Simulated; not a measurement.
# Zn2CdSeS2: what a guessed cell relaxes into, part 2 of 3

The task: take a trial cell of Zn2CdSeS2 to zero force and stress.

DFT PBE, scalar-relativistic, plane waves, PAW. Earlier steps stand in the parts before.

### Step 3. Rough relaxation on the coarse mesh

Input file input.yaml:

```yaml
crystal:
  lattice:
    - [4.13481455, 0.0, 0.0]
    - [0.0, 4.13481455, 0.0]
    - [0.0, 0.0, 7.4939782]
  atoms:
    - { symbol: Zn, position: [0.0, 0.5, 0.0] }
    - { symbol: Zn, position: [0.5, 0.0, 0.0] }
    - { symbol: Cd, position: [0.5, 0.5, 0.5] }
    - { symbol: Se, position: [0.5, 0.5, 0.0] }
    - { symbol: S, position: [0.0, 0.0, 0.24300499] }
    - { symbol: S, position: [0.0, 0.0, 0.75699501] }
basis:
  ecutwfc: 420
kpoints:
  mp_grid: { grid: [4, 4, 2] }
hamiltonian:
  xc: pbe
scf:
  occupations: { method: gaussian, width: 0.1 }
  lower_state_search: "off"
output:
  forces: true
  stress: true
  eigenvalues: true
relax:
  adjacent_minimum: "off"
  f_tol: 0.04
  max_steps: 70
  cell: { stress_tol: 0.4 }
```

Started as:

```console
$ dft run input.yaml --threads 1 --pin off --max-ram 2560MiB --backend cpu --events-out ev --progress --plain --runs-dir out
```

Log:

```text
Warning: RAYON_NUM_THREADS=1 ignored (pool sized by the plan → 1); use --threads N
Engine: dft, aarch64-unknown-linux-gnu
Pseudopotentials: kind: paw
Pseudopotential: Zn, paw, valence charge 12, recommended cutoff 420 eV (normal), Zn.paw
Pseudopotential: Cd, paw, valence charge 20, recommended cutoff 420 eV (normal), Cd.paw
Pseudopotential: Se, paw, valence charge 16, recommended cutoff 420 eV (normal), Se.paw
Pseudopotential: S, paw, valence charge 6, recommended cutoff 420 eV (normal), S.paw
Functional definition: PBE
  parameter kappa = 0.804
  parameter beta = 0.06672455060314922
  exchange = pbe_x(kappa = kappa, mu = beta*pi^2/3)
  correlation = pbe_c(beta = beta)
Crystal: 6 atoms, lattice volume = 128.122 Å³
Basis set: ecut = 420 eV, 2481 PW (Γ), exchange–correlation on 60×60×108 points (8 copies of the dense FFT grid, shifted against one another)
Bands: 44, of which v1, the nominal top of the filled ones, is band 36 counted from 1 (35 counted from 0)
Symmetry: 16 space group operations
Space group: P4/mmm (ITA 123), of the structure as read, at distance tolerance 5.0e-5 Å
k-points: 12 of 32
Non-local potential: Zn, projectors of the file, l = 0: 2, l = 1: 2, l = 2: 3, l = 3: 1
Non-local potential: Cd, projectors of the file, l = 0: 3, l = 1: 2, l = 2: 2, l = 3: 1
Non-local potential: Se, projectors of the file, l = 0: 2, l = 1: 2, l = 2: 3, l = 3: 1
Non-local potential: S, projectors of the file, l = 0: 2, l = 1: 2, l = 2: 2
PAW form: soft (Blöchl's): semilocal exchange-correlation on the pseudo side does not see the compensation charge
PAW one-centre angular grid: Zn, 590 points (default); XC on 64 Gauss nodes
PAW one-centre angular grid: Cd, 590 points (default); XC on 64 Gauss nodes
PAW one-centre angular grid: Se, 590 points (default); XC on 64 Gauss nodes
PAW one-centre angular grid: S, 110 points (default); XC on 64 Gauss nodes
Initial density: superposition of atomic densities (neutral atoms: chi_scale 0, normalization atom), corrected by the library's trained network
Initial wavefunctions: pseudopotential atomic-orbital guess
Functional: x = pbe(κ = 0.804, μ = 0.2195149727645171), c = pbe(β = 0.06672455060314922)
SCF iter   1: F=—  HF=-22161.604604 eV  |F-HF|=—  |Δ(HF+E_count)|=         —  Δρ=4.12e-3  dr2=5.42e-2  ethr=1.77e-3  ⟨swp⟩=7.0  Hψ=2282  notcnv=0  defer=3
preconditioner: auto → LDOS  [insulator: Δε(μ)=0.119 eV  Ē_g=10.987 eV  σ=0.100 eV  W_gap=0.54  n_scr=36 (ndim 8)  ℏωp=24.1 eV  f_vac=0.010  D(μ)=5.64/eV (n_scr^D=46)  ε∞_Penn≈5.8  β→1.0]
SCF iter   2: F=—  HF=-22161.597887 eV  |F-HF|=—  |Δ(HF+E_count)|=   6.72e-3  Δρ=2.97e-3  dr2=8.48e-3  ethr=7.52e-5  ⟨swp⟩=2.2  Hψ=987  notcnv=0  defer=9
preconditioner: auto → Kerker (q_TF=auto, 2.478 Å⁻¹)  [metal: Δε(μ)=0.105 eV  Ē_g=10.988 eV  σ=0.100 eV  W_gap=0.48  n_scr=36 (ndim 8)  ℏωp=24.1 eV  f_vac=0.003  D(μ)=5.57/eV (n_scr^D=46)  β→0.5]
SCF iter   3: F=—  HF=-22161.595684 eV  |F-HF|=—  |Δ(HF+E_count)|=   2.20e-3  Δρ=1.31e-3  dr2=1.52e-3  ethr=1.18e-5  ⟨swp⟩=2.0  Hψ=850  notcnv=0  defer=9
SCF iter   4: F=—  HF=-22161.594920 eV  |F-HF|=—  |Δ(HF+E_count)|=   7.64e-4  Δρ=4.67e-4  dr2=4.27e-4  ethr=2.11e-6  ⟨swp⟩=2.0  Hψ=777  notcnv=0  defer=9
SCF iter   5: F=—  HF=-22161.594846 eV  |F-HF|=—  |Δ(HF+E_count)|=   7.36e-5  Δρ=2.03e-4  dr2=1.20e-4  ethr=5.93e-7  ⟨swp⟩=2.4  Hψ=859  notcnv=0  defer=9
SCF iter   6: F=—  HF=-22161.594829 eV  |F-HF|=—  |Δ(HF+E_count)|=   1.74e-5  Δρ=6.16e-5  dr2=1.16e-5  ethr=1.67e-7  ⟨swp⟩=2.0  Hψ=728  notcnv=0  defer=9
SCF iter   7: F=—  HF=-22161.594878 eV  |F-HF|=—  |Δ(HF+E_count)|=   4.89e-5  Δρ=2.84e-5  dr2=2.59e-6  ethr=1.61e-8  ⟨swp⟩=2.2  Hψ=891  notcnv=0  defer=9
SCF iter   8: F=—  HF=-22161.594878 eV  |F-HF|=—  |Δ(HF+E_count)|=   2.26e-7  Δρ=1.37e-5  dr2=3.94e-7  ethr=3.60e-9  ⟨swp⟩=2.0  Hψ=884  notcnv=0  defer=9
SCF iter   9: F=-22161.594878 eV  HF=-22161.594878 eV  |F-HF|=2.39e-8  |Δ(HF+E_count)|=   9.77e-8  Δρ=5.06e-6  dr2=5.24e-8  ethr=1.39e-10  ⟨swp⟩=10.2  Hψ=2562  notcnv=0
SCF 1 converged in 9 iterations: F = -22161.594878 eV  dr2 = 5.24e-8
relax step   1: F+E_penalty+E_count = -22161.59487788 eV  Δ(F+E_penalty+E_count) = +0.000e0 eV  max|allowed force component| = 5.594e-1 eV/Å  Δτ_max = 0.0000 Å  P = +16.043 GPa  Ω = 128.122 Å³  (9 SCF iters, dr2 threshold 1.00e-7 eV, accepted)
Crystal: 6 atoms, lattice volume = 138.484 Å³
Basis set: ecut = 420 eV, 2705 PW (Γ), exchange–correlation on 60×60×108 points (8 copies of the dense FFT grid, shifted against one another)
Initial density: handed on by an earlier stage of this run
Initial wavefunctions: those handed on with the density
iter 1 solved again at ethr=2.06e-4 eV; its pass at ethr=3.10e-3 eV (dr2=1.48e-1 eV) is discarded
SCF iter   1: F=—  HF=-22163.152265 eV  |F-HF|=—  |Δ(HF+E_count)|=         —  Δρ=8.21e-3  dr2=1.47e-1  ethr=2.06e-4  ⟨swp⟩=2.0  Hψ=3121  notcnv=0
preconditioner: auto → LDOS  [metal: Δε(μ)=0.051 eV  Ē_g=10.561 eV  σ=0.100 eV  W_gap=0.28  n_scr=36 (ndim 8)  ℏωp=23.2 eV  f_vac=0.020  D(μ)=5.89/eV (n_scr^D=46)  β→1.0]
SCF iter   2: F=—  HF=-22163.130333 eV  |F-HF|=—  |Δ(HF+E_count)|=   2.19e-2  Δρ=3.33e-3  dr2=2.62e-2  ethr=2.04e-4  ⟨swp⟩=2.1  Hψ=929  notcnv=0
SCF iter   3: F=—  HF=-22163.127663 eV  |F-HF|=—  |Δ(HF+E_count)|=   2.67e-3  Δρ=2.17e-3  dr2=7.19e-3  ethr=3.64e-5  ⟨swp⟩=2.0  Hψ=1042  notcnv=0
SCF iter   4: F=—  HF=-22163.125833 eV  |F-HF|=—  |Δ(HF+E_count)|=   1.83e-3  Δρ=8.34e-4  dr2=1.12e-3  ethr=9.98e-6  ⟨swp⟩=2.0  Hψ=896  notcnv=0
SCF iter   5: F=—  HF=-22163.125594 eV  |F-HF|=—  |Δ(HF+E_count)|=   2.38e-4  Δρ=3.58e-4  dr2=3.38e-4  ethr=1.56e-6  ⟨swp⟩=2.1  Hψ=773  notcnv=0
SCF iter   6: F=—  HF=-22163.125539 eV  |F-HF|=—  |Δ(HF+E_count)|=   5.55e-5  Δρ=1.72e-4  dr2=5.98e-5  ethr=4.69e-7  ⟨swp⟩=2.0  Hψ=872  notcnv=0
SCF iter   7: F=—  HF=-22163.125522 eV  |F-HF|=—  |Δ(HF+E_count)|=   1.71e-5  Δρ=5.36e-5  dr2=4.62e-6  ethr=8.30e-8  ⟨swp⟩=2.0  Hψ=799  notcnv=0
SCF iter   8: F=-22163.125522 eV  HF=-22163.125522 eV  |F-HF|=9.48e-8  |Δ(HF+E_count)|=   9.91e-8  Δρ=1.72e-5  dr2=4.68e-7  ethr=8.33e-10  ⟨swp⟩=8.4  Hψ=2886  notcnv=0
the search or the solves at the SCF's close seem to have found levels that the self-consistency loop had missed (the run counts 1). By its estimate they hold under 1e-12 electrons; where the run keeps them, the occupations were computed again with them
SCF 2 converged in 8 iterations: F = -22163.125522 eV  dr2 = 4.68e-7
relax step   2: F+E_penalty+E_count = -22163.12552186 eV  Δ(F+E_penalty+E_count) = -1.531e0 eV  max|allowed force component| = 2.393e-2 eV/Å  Δτ_max = 0.0383 Å  P = +6.122 GPa  Ω = 138.484 Å³  energy of the carried Pulay correction = -4.450e-3 eV  (8 SCF iters, dr2 threshold 6.00e-7 eV, accepted)
Crystal: 6 atoms, lattice volume = 142.118 Å³
Basis set: ecut = 420 eV, 2799 PW (Γ), exchange–correlation on 60×60×108 points (8 copies of the dense FFT grid, shifted against one another)
iter 1 solved again at ethr=3.80e-4 eV; its pass at ethr=3.10e-3 eV (dr2=2.74e-1 eV) is discarded
SCF iter   1: F=—  HF=-22164.120565 eV  |F-HF|=—  |Δ(HF+E_count)|=         —  Δρ=1.11e-2  dr2=2.71e-1  ethr=3.80e-4  ⟨swp⟩=2.2  Hψ=3420  notcnv=0
preconditioner: auto → LDOS  [insulator: Δε(μ)=0.111 eV  Ē_g=10.346 eV  σ=0.100 eV  W_gap=0.51  n_scr=36 (ndim 8)  ℏωp=22.9 eV  f_vac=0.029  D(μ)=2.70/eV (n_scr^D=16)  ε∞_Penn≈5.9  β→1.0]
SCF iter   2: F=—  HF=-22164.082155 eV  |F-HF|=—  |Δ(HF+E_count)|=   3.84e-2  Δρ=6.31e-3  dr2=6.70e-2  ethr=3.77e-4  ⟨swp⟩=3.2  Hψ=965  notcnv=0
SCF iter   3: F=—  HF=-22164.068548 eV  |F-HF|=—  |Δ(HF+E_count)|=   1.36e-2  Δρ=1.42e-3  dr2=3.75e-3  ethr=9.30e-5  ⟨swp⟩=2.1  Hψ=1026  notcnv=0  defer=5
SCF iter   4: F=—  HF=-22164.067738 eV  |F-HF|=—  |Δ(HF+E_count)|=   8.11e-4  Δρ=4.59e-4  dr2=3.28e-4  ethr=5.21e-6  ⟨swp⟩=2.0  Hψ=908  notcnv=0  defer=5
SCF iter   5: F=—  HF=-22164.067783 eV  |F-HF|=—  |Δ(HF+E_count)|=   4.52e-5  Δρ=2.06e-4  dr2=8.87e-5  ethr=4.55e-7  ⟨swp⟩=2.5  Hψ=958  notcnv=0  defer=5
SCF iter   6: F=—  HF=-22164.067772 eV  |F-HF|=—  |Δ(HF+E_count)|=   1.15e-5  Δρ=1.03e-4  dr2=2.33e-5  ethr=1.23e-7  ⟨swp⟩=3.2  Hψ=1105  notcnv=0  defer=5
SCF iter   7: F=—  HF=-22164.067768 eV  |F-HF|=—  |Δ(HF+E_count)|=   3.52e-6  Δρ=2.70e-5  dr2=2.57e-6  ethr=3.23e-8  ⟨swp⟩=2.0  Hψ=752  notcnv=0  defer=5
SCF iter   8: F=-22164.067768 eV  HF=-22164.067768 eV  |F-HF|=1.08e-7  |Δ(HF+E_count)|=   8.85e-8  Δρ=8.97e-6  dr2=1.78e-7  ethr=8.33e-10  ⟨swp⟩=10.6  Hψ=2896  notcnv=0
SCF 3 converged in 8 iterations: F = -22164.067768 eV  dr2 = 1.78e-7
relax step   3: F+E_penalty+E_count = -22164.06776783 eV  Δ(F+E_penalty+E_count) = -9.422e-1 eV  max|allowed force component| = 3.217e-1 eV/Å  Δτ_max = 0.0069 Å  P = +1.841 GPa  Ω = 142.118 Å³  energy of the carried Pulay correction = -5.930e-3 eV  (8 SCF iters, dr2 threshold 6.00e-7 eV, accepted)
[... from here on, the SCF cycles and remarks between the steps are left out ...]
relax step   4: F+E_penalty+E_count = -22164.85454871 eV  Δ(F+E_penalty+E_count) = -7.868e-1 eV  max|allowed force component| = 4.303e-1 eV/Å  Δτ_max = 0.0227 Å  P = -0.168 GPa  Ω = 141.298 Å³  energy of the carried Pulay correction = -5.599e-3 eV  (7 SCF iters, dr2 threshold 6.00e-7 eV, accepted)
relax step   5: F+E_penalty+E_count = -22165.49564133 eV  Δ(F+E_penalty+E_count) = -6.411e-1 eV  max|allowed force component| = 2.278e-1 eV/Å  Δτ_max = 0.0217 Å  P = -1.218 GPa  Ω = 138.416 Å³  energy of the carried Pulay correction = -4.421e-3 eV  (8 SCF iters, dr2 threshold 6.00e-7 eV, accepted)
relax step   6: F+E_penalty+E_count = -22165.90881580 eV  Δ(F+E_penalty+E_count) = -4.132e-1 eV  max|allowed force component| = 1.906e-1 eV/Å  Δτ_max = 0.0010 Å  P = -0.750 GPa  Ω = 133.039 Å³  energy of the carried Pulay correction = -2.155e-3 eV  (7 SCF iters, dr2 threshold 6.00e-7 eV, accepted)
relax step   7: F+E_penalty+E_count = -22166.05489340 eV  Δ(F+E_penalty+E_count) = -1.461e-1 eV  max|allowed force component| = 1.462e-1 eV/Å  Δτ_max = 0.0820 Å  P = +1.088 GPa  Ω = 126.229 Å³  energy of the carried Pulay correction = +8.521e-4 eV  (7 SCF iters, dr2 threshold 6.00e-7 eV, accepted)
relax step   8: F+E_penalty+E_count = -22166.06396348 eV  Δ(F+E_penalty+E_count) = -9.070e-3 eV  max|allowed force component| = 9.412e-3 eV/Å  Δτ_max = 0.0079 Å  P = -0.026 GPa  Ω = 128.461 Å³  energy of the carried Pulay correction = -1.514e-4 eV  (6 SCF iters, dr2 threshold 6.00e-7 eV, accepted)
relax step   9: F+E_penalty+E_count = -22166.06482029 eV  Δ(F+E_penalty+E_count) = -8.568e-4 eV  max|allowed force component| = 5.540e-5 eV/Å  Δτ_max = 0.0034 Å  P = -0.028 GPa  Ω = 128.349 Å³  energy of the carried Pulay correction = -1.012e-4 eV  (4 SCF iters, dr2 threshold 5.31e-7 eV, accepted)
relax step  10: F+E_penalty+E_count = -22166.10884077 eV  Δ(F+E_penalty+E_count) = -4.402e-2 eV  max|allowed force component| = 9.440e-4 eV/Å  Δτ_max = 0.0000 Å  P = +0.550 GPa  Ω = 128.349 Å³  stress off target by 8.36e-1 GPa  SCF on the basis re-selected at this cell (its energy is not comparable with the rows above)  (7 SCF iters)
relax step  11: F+E_penalty+E_count = -22166.11180002 eV  Δ(F+E_penalty+E_count) = -2.959e-3 eV  max|allowed force component| = 3.172e-3 eV/Å  Δτ_max = 0.0015 Å  P = +0.071 GPa  Ω = 129.410 Å³  energy of the carried Pulay correction = -3.473e-4 eV  (4 SCF iters, dr2 threshold 6.00e-7 eV, accepted)
iter 1 solved again at ethr=2.05e-7 eV; its pass at ethr=3.10e-3 eV (dr2=1.48e-4 eV) is discarded
SCF iter   1: F=—  HF=-22166.111508 eV  |F-HF|=—  |Δ(HF+E_count)|=         —  Δρ=1.49e-4  dr2=8.37e-7  ethr=2.05e-7  ⟨swp⟩=3.0  Hψ=3403  notcnv=0
preconditioner: auto → Resta (q_TF=auto, 2.474 Å⁻¹)  ε∞=6.4  [insulator: Δε(μ)=0.259 eV  Ē_g=10.369 eV  σ=0.100 eV  W_gap=0.92  n_scr=28 (ndim 8)  ℏωp=24.0 eV  f_vac=0.039  D(μ)=0.46/eV (n_scr^D=0)  ε∞_Penn≈6.4]
SCF iter   2: F=—  HF=-22166.112025 eV  |F-HF|=—  |Δ(HF+E_count)|=   5.18e-4  Δρ=7.61e-5  dr2=3.37e-7  ethr=1.16e-9  ⟨swp⟩=2.4  Hψ=920  notcnv=0
SCF iter   3: F=—  HF=-22166.112133 eV  |F-HF|=—  |Δ(HF+E_count)|=   1.08e-4  Δρ=9.61e-6  dr2=6.26e-8  ethr=4.68e-10  ⟨swp⟩=2.0  Hψ=799  notcnv=0
SCF iter   4: F=—  HF=-22166.112134 eV  |F-HF|=—  |Δ(HF+E_count)|=   4.62e-7  Δρ=2.58e-6  dr2=1.02e-8  ethr=8.70e-11  ⟨swp⟩=2.0  Hψ=806  notcnv=0
SCF iter   5: F=-22166.112134 eV  HF=-22166.112134 eV  |F-HF|=2.65e-9  |Δ(HF+E_count)|=   4.30e-8  Δρ=1.31e-6  dr2=3.55e-9  ethr=5.33e-12  ⟨swp⟩=4.6  Hψ=1880  notcnv=0
SCF 12 converged in 5 iterations: F = -22166.112134 eV  dr2 = 3.55e-9
relax step  12: F+E_penalty+E_count = -22166.11213358 eV  Δ(F+E_penalty+E_count) = -3.336e-4 eV  max|allowed force component| = 3.125e-3 eV/Å  Δτ_max = 0.0000 Å  P = +0.070 GPa  Ω = 129.410 Å³  stress off target by 1.00e-1 GPa  SCF on the basis re-selected at this cell (its energy is not comparable with the rows above)  (5 SCF iters)
basis re-selected at this cell: Δ(F+E_penalty+E_count) = -3.336e-4 eV, ΔP = -0.002 GPa vs the last step (what re-selecting the basis moved, of the pressure what is left beyond the Pulay correction that the steps carried, after the strain that the cell walked since its last selection, with what the two solves' SCF thresholds leave and, on support functions, any second-order correction that the steps lacked; it is no measure of the basis error at this ecutwfc). This SCF's stress stands 1.00e-1 GPa from its target on what of the cell is left free (relax.cell.stress_tol is 4.00e-1 GPa) and its largest allowed force component is 3.13e-3 eV/Å (relax.f_tol is 4.00e-2 eV/Å): within both
SCF converged after 5 iterations
Free energy (F): -22166.112134 eV
Harris-Foulkes:  -22166.112134 eV  (|F-HF|=2.65e-9)
Internal energy: -22166.109828 eV  (E = F + TS)
E sigma→0 (E₀):  -22166.110981 eV
Entropy (-TS):   -0.002305 eV (-0.384 meV/atom)
Fermi energy:    7.373873 eV
--- Per-component energies (eV) ---
  E_band       = -858.640918
  E_kinetic    = 1094.349602
  E_local      = -10787.759887  (includes V_loc(G=0)·N_el)
  E_nonlocal   = 727.406096
  E_hartree    = 4917.198977
  E_xc         = -745.957144
  E_vxc        = -593.861169  (∫ρ·V_xc dr)
  E_paw        = -10855.284110  (= ΣΔE_a)
  E_vpaw       = -1133.175376  (= ΣTr[D̂ρ^β])
  E_aug_tail   = -0.001276  (compensation charges beyond the density's cutoff)
  E_ewald      = -6516.062086
  E_smearing   = -0.002305  (= −TS)
  E_closure    = -0.000000  (closes the sum)
  Σ components = -22166.112134   (vs F -22166.112134, Δ=0.00e0)
--- Forces (eV/Å), atoms counted from 1 ---
  atom   1  Zn     0.00000000     0.00000000     0.00000000
  atom   2  Zn    -0.00000000    -0.00000000     0.00000000
  atom   3  Cd     0.00000000     0.00000000     0.00000000
  atom   4  Se     0.00000000    -0.00000000     0.00000000
  atom   5  S      0.00000000     0.00000000     0.00312523
  atom   6  S      0.00000000     0.00000000    -0.00312523
  max |Σ_I F_I| component: 3.27e-29 eV/Å
--- Stress (GPa, compression-positive) ---
        0.100213       0.000000       0.000000
        0.000000       0.100213       0.000000
        0.000000       0.000000       0.008779
  P = ⅓ Tr σ = 0.0697 GPa (0.697 kbar)
--- Band table (eV; the first three rows and the last of 12) ---
  k-point 0: bands = ["-94.3485", "-55.4116", "-55.4115", "-55.4115", "-40.6614", "-40.6522", "-40.6522", "-40.6517", "-40.6389", "-6.9656", "-4.7560", "-2.8409", "-0.2882", "-0.2882", "-0.2304", "-0.2255", "-0.1747", "0.4773", "0.5603", "0.5800", "0.6109", "0.6109", "0.7340", "0.7340", "0.8488", "0.8720", "1.0652", "2.6289", "2.6289", "3.3862", "3.7537", "5.7752", "5.7752", "6.3866", "6.4162", "7.1960", "7.1960", "9.1829", "10.3787", "11.9983", "12.2916", "12.2916", "13.3138", "14.1378"]
  k-point 1: bands = ["-94.3485", "-55.4117", "-55.4115", "-55.4115", "-40.6613", "-40.6522", "-40.6522", "-40.6517", "-40.6389", "-6.8508", "-4.1004", "-3.9740", "-0.6496", "-0.3185", "-0.3185", "-0.2167", "-0.1711", "0.4738", "0.5607", "0.5636", "0.5636", "0.7020", "0.7286", "0.7286", "0.8446", "0.8720", "1.1500", "2.8960", "2.8960", "3.2216", "5.9832", "6.1445", "6.1445", "6.2767", "6.2790", "6.2790", "6.5020", "8.9705", "9.8253", "11.0486", "12.6282", "12.7975", "12.7975", "13.9597"]
  k-point 2: bands = ["-94.3485", "-55.4116", "-55.4116", "-55.4115", "-40.6613", "-40.6522", "-40.6522", "-40.6516", "-40.6389", "-6.8109", "-4.8233", "-2.8410", "-0.2832", "-0.2666", "-0.2298", "-0.2107", "-0.1862", "0.2214", "0.4875", "0.5557", "0.6263", "0.6329", "0.7173", "0.7478", "0.7700", "0.8023", "0.8231", "2.3292", "3.0136", "3.7332", "3.7974", "4.5687", "5.4100", "6.9862", "7.0267", "7.2116", "7.9736", "9.6475", "10.3827", "11.7786", "12.0553", "12.6470", "13.6757", "14.2397"]
  k-point 11: bands = ["-94.3485", "-55.4117", "-55.4116", "-55.4116", "-40.6611", "-40.6522", "-40.6522", "-40.6513", "-40.6389", "-6.2857", "-4.0720", "-3.9027", "-0.7191", "-0.6683", "-0.6683", "-0.1717", "-0.1521", "-0.0491", "-0.0491", "0.4577", "0.5704", "0.5704", "0.7020", "0.8146", "0.8243", "0.8243", "0.8516", "2.1077", "2.1077", "3.8256", "4.7771", "4.7771", "6.1672", "6.6818", "7.4862", "7.4862", "10.2170", "11.7994", "11.7994", "12.1546", "12.6490", "13.4295", "13.5727", "13.5727"]
--- Relaxed structure (10 steps of the walk, 10 accepted, 2 SCFs on fresh bases) ---
  F+E_penalty+E_count = -22166.11213358 eV   max|allowed force component| = 3.125e-3 eV/Å   (the final SCF, on the basis selected at the relaxed cell)
  cell:  # Å, volume = 129.4102 Å³
    - [4.811046301417906, -2.093008059753346e-33, 0.0]
    - [-1.7770823148849164e-33, 4.811046301417906, 0.0]
    - [0.0, 0.0, 5.5909977585453685]
  atoms:
    - { symbol: Zn, position: [3.397553735605169e-34, 0.5, -3.8580387027209106e-20] }
    - { symbol: Zn, position: [0.5, -1.3949256679564893e-36, -3.8580387027209106e-20] }
    - { symbol: Cd, position: [0.5, 0.5, 0.5] }
    - { symbol: Se, position: [0.5, 0.5, -3.8580387027209106e-20] }
    - { symbol: S, position: [-2.7486100552950065e-34, -1.0310320154460525e-36, 0.25365474922863196] }
    - { symbol: S, position: [-2.137268719077582e-34, -1.0310320154460525e-36, 0.7463452507713679] }
```

It took 63 s on 1 thread of Arm Neoverse V2, shared host; peak memory 0.44 GiB.

Relaxation path:

```
step  E - E(step 1) (eV/cell)  largest force component (eV/Å)  pressure (GPa)  volume (Å³)
   1                   0.0000                          0.5594           16.04       128.12
   2                  -1.5306                          0.0239            6.12       138.48
   3                  -2.4729                          0.3217            1.84       142.12
   4                  -3.2597                          0.4303           -0.17       141.30
   5                  -3.9008                          0.2278           -1.22       138.42
   6                  -4.3139                          0.1906           -0.75       133.04
   7                  -4.4600                          0.1462            1.09       126.23
   8                  -4.4691                          0.0094           -0.03       128.46
   9                  -4.4699                          0.0001           -0.03       128.35
  10                  -4.5140                          0.0009            0.55       128.35
  11                  -4.5169                          0.0032            0.07       129.41
  12                  -4.5173                          0.0031            0.07       129.41
```

Step 1 is the start. Steps 10, 12 each repeat the geometry before them on a plane-wave basis chosen anew, so the energy can jump there without any move.

|  | before | after | change |
| --- | --- | --- | --- |
| a (Å) | 4.135 | 4.811 | +16.4 % |
| b (Å) | 4.135 | 4.811 | +16.4 % |
| c (Å) | 7.494 | 5.591 | -25.4 % |
| volume (Å³/atom) | 21.35 | 21.57 | +1.0 % |
| shortest distance (Å) | 2.067 | 2.406 | +16.4 % |
| space group (0.01 Å) | P4/mmm | P4/mmm | same |

The run keeps the 16 symmetry operations of the start, so it could not have lowered the symmetry.

### Step 4. Coarse relaxation, continued

The end of the coarse run is made exact in the group found at a tolerance of 0.06 Å and reduced to its primitive cell.

Input file input.yaml:

```yaml
crystal:
  lattice:
    - [4.8110463014, 0.0, 0.0]
    - [0.0, 4.8110463014, 0.0]
    - [0.0, 0.0, 5.5909977585]
  atoms:
    - { symbol: Zn, position: [0.0, 0.5, 0.0] }
    - { symbol: Zn, position: [0.5, 0.0, 0.0] }
    - { symbol: Cd, position: [0.5, 0.5, 0.5] }
    - { symbol: Se, position: [0.5, 0.5, 0.0] }
    - { symbol: S, position: [0.0, 0.0, 0.2536547492] }
    - { symbol: S, position: [0.0, 0.0, 0.7463452508] }
basis:
  ecutwfc: 420
kpoints:
  mp_grid: { grid: [4, 4, 4] }
hamiltonian:
  xc: pbe
scf:
  occupations: { method: gaussian, width: 0.1 }
  lower_state_search: "off"
output:
  forces: true
  stress: true
  eigenvalues: true
relax:
  adjacent_minimum: "off"
  f_tol: 0.04
  max_steps: 70
  cell: { stress_tol: 0.4 }
```

Started as:

```console
$ dft run input.yaml --threads 1 --pin off --max-ram 2560MiB --backend cpu --events-out ev --progress --plain --runs-dir out
```

Log, shortened:

```text
[...]
relax step   5: F+E_penalty+E_count = -22165.61428760 eV  Δ(F+E_penalty+E_count) = -7.049e-4 eV  max|allowed force component| = 2.052e-4 eV/Å  Δτ_max = 0.0000 Å  P = -0.122 GPa  Ω = 131.800 Å³  stress off target by 1.33e-1 GPa  SCF on the basis re-selected at this cell (its energy is not [...]
SCF converged after 7 iterations
Free energy (F): -22165.614288 eV
[...]
E sigma→0 (E₀):  -22165.604335 eV
[...]
    - { symbol: Zn, position: [-3.474862405699495e-34, 0.49999999999999994, 0.0] }
    - { symbol: Zn, position: [0.49999999999999994, 1.1925700150513897e-34, 0.0] }
    - { symbol: Cd, position: [0.49999999999999994, 0.49999999999999994, 0.49999999999999994] }
    - { symbol: Se, position: [0.49999999999999994, 0.49999999999999994, 0.0] }
    - { symbol: S, position: [-1.0729774637564554e-34, -3.993042498561718e-35, 0.24445063697877784] }
    - { symbol: S, position: [-1.0729774637564554e-34, -3.993042498561718e-35, 0.7555493630212222] }
```

Wall time 37 s (1 thread of Arm Neoverse V2, shared host); peak memory 0.47 GiB.

[end of part 2 of 3]
